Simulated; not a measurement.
# CH5AlFN (SMILES C[NH][AlH][F]) at r2SCAN0/def2-SVP

Aim: the energy change on altering one bond length of CH5AlFN at r2SCAN0/def2-SVP, from 2 runs. 

The calculation is run with an electronic-structure code.

122 further runs of the same task are left out: 122 set aside as unsound or not needed. Runs told in other sessions of the task aren't counted.

**1. Starting point**

The species is CH5AlFN (9 atoms), meant as a singlet with charge 0. SMILES: `C[NH][AlH][F]`. The coordinates come from a PBE0-D4/def2-TZVP relaxation. This is one conformer, not always the lowest.

Bond lengths: C1–N2 1.448 Å, N2–Al3 1.758 Å, Al3–F4 1.652 Å, C1–H5 1.096 Å, C1–H6 1.093 Å, C1–H7 1.096 Å, N2–H8 1.009 Å, Al3–H9 1.571 Å. Some angles: C1–N2–Al3 127.2°, N2–Al3–F4 117.9°, C1–N2–H8 112.3°, Al3–N2–H8 120.5°, N2–C1–H5 112.3°, N2–C1–H6 110.0°, N2–C1–H7 112.3°, N2–Al3–H9 122.1°, F4–Al3–H9 120.1°, H5–C1–H6 107.1°.

**2. A single-point energy at r2SCAN0/def2-SVP**

Contents of run.yaml:

```yaml
crystal:
  periodic: [false, false, false]
  atoms:
    - symbol: C
      position_ang: [-0.498500, 0.834500, -0.836100]
    - symbol: "N"
      position_ang: [-0.009500, -0.442400, -0.359300]
    - symbol: Al
      position_ang: [0.650300, -0.801700, 1.230200]
    - symbol: F
      position_ang: [1.143100, -2.349500, 1.529300]
    - symbol: H
      position_ang: [-1.557500, 0.796500, -1.116400]
    - symbol: H
      position_ang: [-0.401400, 1.589000, -0.050800]
    - symbol: H
      position_ang: [0.064700, 1.198400, -1.703100]
    - symbol: H
      position_ang: [-0.081000, -1.165900, -1.058800]
    - symbol: H
      position_ang: [0.778300, 0.294800, 2.347800]
basis:
  gaussian: {orbitals: def2-SVP}
hamiltonian: {xc: {name: r2SCAN0}}
accuracy: high
output: {orbitals: {seedname: orbitals}}
```

The run is started by

```sh
dft run run.yaml --threads 1 --pin off --max-ram 2610MiB --events-out events.jsonl --progress --plain --runs-dir runs
```

Log:

```text
Warning: RAYON_NUM_THREADS=1 ignored (pool sized by the plan → 1); use --threads N
Functional definition: r2SCAN0
  name "r2SCAN0"
  parameter a = 0.25
  parameter k0 = 0.174
  parameter k1 = 0.065
  parameter a1 = 4.9479
  exchange = (1 - a)*r2scan_x(k0 = k0, k1 = k1, a1 = a1) + a*exact_x
  correlation = r2scan_c
1942 factors; integrals over basis functions are off by at most 8.1e-9 eV
mean field evaluation 1: about -11907.6981 eV, gradient 5.8e1 eV
mean field evaluation 2: about -11899.7853 eV, gradient 8.2e1 eV
mean field evaluation 4: about -11914.3716 eV, gradient 4.1e0 eV
mean field evaluation 8: about -11914.5783 eV, gradient 1.5e-1 eV
mean field evaluation 16: about -11914.5783 eV, gradient 4.7e-6 eV
mean field -11914.57833725 eV, -437.8526779026 hartree, gradient 4.0e-8 eV, S^2 0.000000; 0 other end points of the search recorded, 0 dependent functions left out
reference -11914.57833797 eV, -437.8526779293 hartree; 20, 20 occupied and 65, 65 virtual orbitals, 1942 factors
Total energy: -11914.57833797 eV, -437.8526779293 hartree
```

Wall time 13 s (1 thread of Arm Neoverse V2, shared host); peak memory 0.33 GiB.

**3. The distorted shape at the same level**

Contents of run.yaml:

```yaml
crystal:
  periodic: [false, false, false]
  atoms:
    - symbol: C
      position_ang: [-0.572416, 1.066656, -0.880962]
    - symbol: "N"
      position_ang: [-0.083416, -0.210244, -0.404162]
    - symbol: Al
      position_ang: [0.576384, -0.569544, 1.185338]
    - symbol: F
      position_ang: [1.143100, -2.349500, 1.529300]
    - symbol: H
      position_ang: [-1.631416, 1.028656, -1.161262]
    - symbol: H
      position_ang: [-0.475316, 1.821156, -0.095662]
    - symbol: H
      position_ang: [-0.009216, 1.430556, -1.747962]
    - symbol: H
      position_ang: [-0.154916, -0.933744, -1.103662]
    - symbol: H
      position_ang: [0.704384, 0.526956, 2.302938]
basis:
  gaussian:
    orbitals: def2-SVP
magnetization:
  spin_polarized: false
  initial_magnetization: 0
hamiltonian:
  xc: {name: r2SCAN0}
accuracy: high
output:
  orbitals: {seedname: orbitals}
```

The run is started by

```sh
dft run run.yaml --threads 1 --pin off --max-ram 2610MiB --events-out events.jsonl --progress --plain --runs-dir runs
```

Log, cut to the lines that bear on the results:

```text
Warning: RAYON_NUM_THREADS=1 ignored (pool sized by the plan → 1); use --threads N
[... 8 set-up lines as earlier in the session ...]
1937 factors; integrals over basis functions are off by at most 7.6e-9 eV
mean field evaluation 1: about -11906.7899 eV, gradient 5.9e1 eV
mean field evaluation 2: about -11896.8475 eV, gradient 8.9e1 eV
mean field evaluation 4: about -11913.7709 eV, gradient 3.6e0 eV
mean field evaluation 8: about -11913.9715 eV, gradient 2.1e-1 eV
mean field evaluation 16: about -11913.9716 eV, gradient 4.5e-6 eV
mean field -11913.97158805 eV, -437.8303802809 hartree, gradient 2.5e-8 eV, S^2 0.000000; 0 other end points of the search recorded, 0 dependent functions left out
reference -11913.97158876 eV, -437.8303803069 hartree; 20, 20 occupied and 65, 65 virtual orbitals, 1937 factors
Total energy: -11913.97158876 eV, -437.8303803069 hartree
```

It took 13 s on 1 thread of Arm Neoverse V2, shared host; peak memory 0.33 GiB.

**4. What came out**

Level: r2SCAN0/def2-SVP.

| quantity | value |
| --- | --- |
| first shape: total energy | -437.85268 Eh |
| first shape: HOMO energy | -7.11 eV |
| first shape: LUMO energy | 0.28 eV |
| first shape: HOMO–LUMO gap | 7.40 eV |
| distorted shape: total energy | -437.83038 Eh |
| distorted shape: HOMO energy | -7.37 eV |
| distorted shape: LUMO energy | -0.12 eV |
| distorted shape: HOMO–LUMO gap | 7.25 eV |
| energy change with the Al3–F4 bond stretched from 1.652 to 1.899 Å | 0.607 eV |

**Reading.** With the Al3–F4 bond stretched from 1.652 to 1.899 Å the energy rises by 0.61 eV (14.0 kcal/mol). The first shape isn't relaxed at this level, so the change isn't measured from a minimum.
